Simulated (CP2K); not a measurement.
# SnIF2 (SMILES [F][Sn]([F])[I]) at GFN2-xTB, part 2 of 2

CP2K 2026.2. The steps go on from the part before.

## (3) The distorted shape, same level

The input, molecule.xyz:

```xyz
4

F     -1.001070    -0.487176     1.809928
Sn     0.308115     0.377040     0.351464
F      1.855297    -0.912703    -0.253973
I     -1.203753     1.044751    -1.914604
```

The input, job.inp:

```
&GLOBAL
 PROJECT job
 RUN_TYPE ENERGY_FORCE
 PRINT_LEVEL MEDIUM
&END

&FORCE_EVAL
 METHOD QUICKSTEP
 &DFT
  MULTIPLICITY 2
  UKS T
  &QS
   METHOD XTB
   EPS_DEFAULT 1.0E-10
   &XTB
    GFN_TYPE TBLITE
    &TBLITE
     METHOD GFN2
    &END
    CHECK_ATOMIC_CHARGES F
   &END
  &END
  &POISSON
   PERIODIC NONE
   POISSON_SOLVER ANALYTIC
  &END
  &SCF
   SCF_GUESS ATOMIC
   EPS_SCF 1.0E-06
   MAX_SCF 150
   ADDED_MOS 4
   &DIAGONALIZATION
    ALGORITHM STANDARD
   &END
   &MIXING
    METHOD DIRECT_P_MIXING
    ALPHA 0.4
   &END
   &SMEAR ON
    METHOD FERMI_DIRAC
    ELECTRONIC_TEMPERATURE [K] 300
   &END
  &END
  &PRINT
   &MOMENTS
    PERIODIC F
    REFERENCE COM
    MAX_MOMENT 1
   &END
   &MO ON
    ENERGIES T
    OCCUPATION_NUMBERS T
    NDIGITS 6
    &EACH
     QS_SCF 0
    &END
    ADD_LAST NUMERIC
   &END
   &HIRSHFELD OFF
   &END
  &END
 &END
 &SUBSYS
  &CELL
   ABC 15.1 14 15.7
   PERIODIC NONE
  &END
  &TOPOLOGY
   COORD_FILE_NAME molecule.xyz
   COORD_FILE_FORMAT XYZ
   &CENTER_COORDINATES
   &END
  &END
 &END
 &PRINT
  &FORCES ON
  &END
 &END
&END
```

Launch:

```
OMP_NUM_THREADS=1 cp2k.psmp job.inp > job.out
```

Output:

```text
CP2K| version string:                                       CP2K version 2026.2
 CP2K| Input file name                                                   job.inp

 GLOBAL| Basis set file name                                           BASIS_SET
 GLOBAL| Potential file name                                           POTENTIAL
 GLOBAL| Coordinate file name                                       molecule.xyz
 GLOBAL| Method name                                                        CP2K
 GLOBAL| Project name                                                        job
 GLOBAL| Run type                                                   ENERGY_FORCE
 GLOBAL| FFT library                                                       FFTW3
 GLOBAL| Diagonalization library                                       ScaLAPACK
 GLOBAL| Global print level                                               MEDIUM
 GLOBAL| Total number of message passing processes                             1
 GLOBAL| Number of threads for this process                                    1
 GLOBAL| CPU model name                                                  UNKNOWN

 CELL| Volume [angstrom^3]:                                          3318.980000
 CELL| Vector a [angstrom]:      15.100     0.000     0.000   |a| =    15.100000
 CELL| Vector b [angstrom]:       0.000    14.000     0.000   |b| =    14.000000
 CELL| Vector c [angstrom]:       0.000     0.000    15.700   |c| =    15.700000
 CELL| Angle (b,c), alpha [degree]:                                    90.000000
 CELL| Angle (a,c), beta  [degree]:                                    90.000000
 CELL| Angle (a,b), gamma [degree]:                                    90.000000
 CELL| Numerically orthorhombic:                                             YES
 CELL| Periodicity                                                          NONE

 GENERATE|  Preliminary Number of Bonds generated:                             0
 GENERATE|  Achieved consistency in connectivity generation.

                  #####   #####        #     #   #     #       #
                 #     # #     #      #    ##### #     #   # #####  ####
                 #     # #           #       #   ###   #       #   #    #
                 #     #  #####     #        #   #  #  #   #   #   ######
                 #   # #       #   #         #   #   # #   #   #   #
                 #    #  #     #  #          #   #  #  # # #   #    #   #
                  #### #  #####  #           #   ###   ##  #   #     ###

                                   GFN2-xTB
                                 Version 0.0

 xTB| Parameter file                                             xTB1_parameters
 xTB| Basis expansion STO-NG                                                   6
 xTB| Basis expansion STO-NG for Hydrogen                                      4
 xTB| Repulsive pair potential accuracy                               0.1000E-09
 xTB| Repulsive enhancement factor                                      0.000000
 xTB| Halogen interaction potential                                            T
 xTB| Halogen interaction potential cutoff radius                         20.000
 xTB| Nonbonded interactions                                                   F
 xTB| vdW potential type:                                              DFTD3(BJ)
 xTB| D3 Dispersion: Parameter                                         dftd3.dat
 xTB| Huckel constants ks kp kd                        1.850     2.250     2.000
 xTB| Huckel constants ksp k2sh                                  2.080     2.850
 xTB| Mataga-Nishimoto exponent                                            2.000
 xTB| Repulsion potential exponent                                         1.500
 xTB| Coordination number scaling kcn(s) kcn(p) kc     0.006    -0.003    -0.005
 xTB| Electronegativity scaling                                           -0.007
 xTB| Halogen potential scaling kxr kx2                          1.300     0.440
 xTB| SCC mixer:                                                       AUTO
 xTB| tblite accuracy:                                                 1.000E+00
 xTB| tblite SCC mixer damping:                                            0.400
 xTB| tblite SCC mixer iterations:                                           250
 xTB| tblite SCC mixer memory:                                               250
 xTB| tblite SCC mixer solver:                                         GVD
 xTB| tblite SCC mixer omega0:                                         1.000E-02
 xTB| tblite SCC mixer min weight:                                     1.000E+00
 xTB| tblite SCC mixer max weight:                                     1.000E+05
 xTB| tblite SCC mixer weight factor:                                  1.000E-02

 ATOMIC KIND INFORMATION

  1. Atomic kind: F                                     Number of atoms:       2

     Orbital Basis Set                                                 F _STO-4G

       Number of orbital shell sets:                                           2
       Number of orbital shells:                                               2
       Number of primitive Cartesian functions:                                8
       Number of Cartesian basis functions:                                    4
       Number of spherical basis functions:                                    4
       Norm type:                                                              3

     AE Potential information for                                       Fluorine
       Gaussian exponent of the core charge distribution:               3.858025
       Electronic configuration (s p d ...):                       2   5   0   0

[... 108 lines left out ...]
  Step     Update method      Time    Convergence         Total energy    Change
[... 55 lines left out ...]
  *** SCF run converged in    53 steps ***

  Core Hamiltonian energy:                                    -15.49386579783291
  Repulsive potential energy:                                   0.00232649661755
  Electrostatic energy:                                        -0.01800241825578
  Self-consistent dispersion energy:                           -0.00277722493494
  Non-self consistent dispersion energy:                        0.00000095789702
  Correction for halogen bonding:                               0.00000000000000
  Electronic entropic energy:                                  -0.00003958727741
  Fermi energy:                                                -0.45390178281661

  Total energy:                                               -15.51542627864520
  Total energy (extrapolated to T->0):                        -15.51540648500649

 MULLIKEN POPULATION ANALYSIS

 # Atom  Element  Kind  Atomic population (alpha,beta)   Net charge  Spin moment
      1   F          1           3.790441     3.530968    -0.321409     0.259473
      3   F          1           3.780742     3.539580    -0.320322     0.241163
      2   Sn         2           1.692513     1.654934     0.652553     0.037578
      4   I          3           3.734269     3.276553    -0.010822     0.457715
 # Total charge and spin        12.997965    12.002035    -0.000000

 TB_DIPOLE| Dipole type                                             non-periodic
 TB_DIPOLE| Ref. Point [Bohr]      12.98579471      14.10775261      13.78927715
 TB_DIPOLE| Moment [a.u.]          -0.11045554       1.29195654      -0.47300869
 TB_DIPOLE| Moment [Debye]         -0.28074996       3.28382566      -1.20226804
 TB_DIPOLE| Derivative [a.u.]       0.00000000       0.00000000       0.00000000

 MO| ALPHA EIGENVALUES AND OCCUPATION NUMBERS
 MO|
 MO|  Index      Eigenvalue [a.u.]        Eigenvalue [eV]             Occupation
 MO|      1              -0.907963             -24.706937               1.000000
 MO|      2              -0.795398             -21.643883               1.000000
 MO|      3              -0.790925             -21.522164               1.000000
[... 22 lines of this table left out ...]
 MO|     26               0.596426              16.229573               0.000000
 MO| Sum:                                                              12.997965
 MO| E(Fermi):           -0.453902 a.u.        -12.351296 eV

 MO| BETA EIGENVALUES AND OCCUPATION NUMBERS
 MO|
 MO|  Index      Eigenvalue [a.u.]        Eigenvalue [eV]             Occupation
 MO|      1              -0.905210             -24.632030               1.000000
 MO|      2              -0.781337             -21.261261               1.000000
 MO|      3              -0.780168             -21.229452               1.000000
[... 12 lines of this table left out ...]
 MO|     16              -0.196192              -5.338666               0.000000
 MO| Sum:                                                              12.002035
 MO| E(Fermi):           -0.453902 a.u.        -12.351296 eV

 ENERGY| Total FORCE_EVAL ( QS ) energy [hartree]            -15.515426278645197

 FORCES| Atomic forces [hartree/bohr]
 FORCES|   Atom     x               y               z               |f|
 FORCES|      1  1.33425949E-04  1.17982407E-05  1.30140645E-05   1.34577294E-04
 FORCES|      2 -3.92960750E-03  2.79274006E-03  1.02400404E-04   4.82200145E-03
 FORCES|      3  3.02398951E-03 -2.52513729E-03 -1.15837636E-03   4.10641775E-03
 FORCES|      4  7.72192036E-04 -2.79401004E-04  1.04296189E-03   1.32744678E-03
 FORCES| Sum     3.79470760E-18  8.61940727E-18 -1.92987987E-17
 FORCES| Total atomic force                                       2.14741151E-17

 MEMORY| Estimated peak process memory [MiB]                                 140

 -------------------------------------------------------------------------------
 ----                             MULTIGRID INFO                            ----
 -------------------------------------------------------------------------------
 total grid count     :           930              cutoff [a.u.]            1.00

 -------------------------------------------------------------------------------
 -                                                                             -
 -                                T I M I N G                                  -
 -                                                                             -
 -------------------------------------------------------------------------------
 SUBROUTINE                       CALLS  ASD         SELF TIME        TOTAL TIME
                                MAXIMUM       AVERAGE  MAXIMUM  AVERAGE  MAXIMUM
 CP2K                                 1  1.0    0.003    0.003    0.191    0.191
 qs_forces                            1  2.0    0.000    0.000    0.181    0.181
 qs_energies                          1  3.0    0.000    0.000    0.178    0.178
 scf_env_do_scf                       1  4.0    0.000    0.000    0.172    0.172
 scf_env_do_scf_inner_loop           53  5.0    0.012    0.012    0.172    0.172
 qs_scf_new_mos                      53  6.0    0.001    0.001    0.131    0.131
 cp_dbcsr_plus_fm_fm_t              110  8.0    0.001    0.001    0.073    0.073
 calculate_dm_sparse                108  7.0    0.000    0.000    0.073    0.073
 dbcsr_multiply_generic             110  9.0    0.003    0.003    0.055    0.055
 make_m2s                           220 10.0    0.002    0.002    0.030    0.030
 copy_dbcsr_to_fm                   212  7.5    0.002    0.002    0.025    0.025
 qs_diis_b_step                      52  7.0    0.001    0.001    0.024    0.024
 dbcsr_complete_redistribute        431  9.2    0.010    0.010    0.021    0.021
 qs_ks_update_qs_env                 53  6.0    0.000    0.000    0.019    0.019
 eigensolver                        107  7.0    0.004    0.004    0.019    0.019
 -------------------------------------------------------------------------------

 -------------------------------------------------------------------------------
```

It took 0.56 s on 1 thread of Arm Neoverse N1, shared host; peak memory 0.14 GiB.

## (4) What came out

What follows sums up all 2 parts.

Level: GFN2-xTB.

| quantity | value |
| --- | --- |
| first shape: total energy | -15.51557 Eh |
| first shape: dipole moment (from atomic charges alone) | 3.55 D |
| first shape: HOMO energy (highest over α and β) | -12.53 eV |
| first shape: LUMO energy (lowest over α and β) | -12.21 eV |
| first shape: largest force on an atom | 0.030 eV/Å |
| distorted shape: total energy | -15.51543 Eh |
| distorted shape: dipole moment (from atomic charges alone) | 3.51 D |
| distorted shape: HOMO energy (highest over α and β) | -12.51 eV |
| distorted shape: LUMO energy (lowest over α and β) | -12.20 eV |
| distorted shape: largest force on an atom | 0.248 eV/Å |
| energy change with the atoms displaced | 0.004 eV |

What this shows: With the atoms displaced the energy rises by 0.00 eV (0.4 kJ/mol). The dipole (first shape) comes from point charges on the atoms alone, without atomic dipoles, so it is partial. The dipole (distorted shape) comes from point charges on the atoms alone, without atomic dipoles, so it is partial.
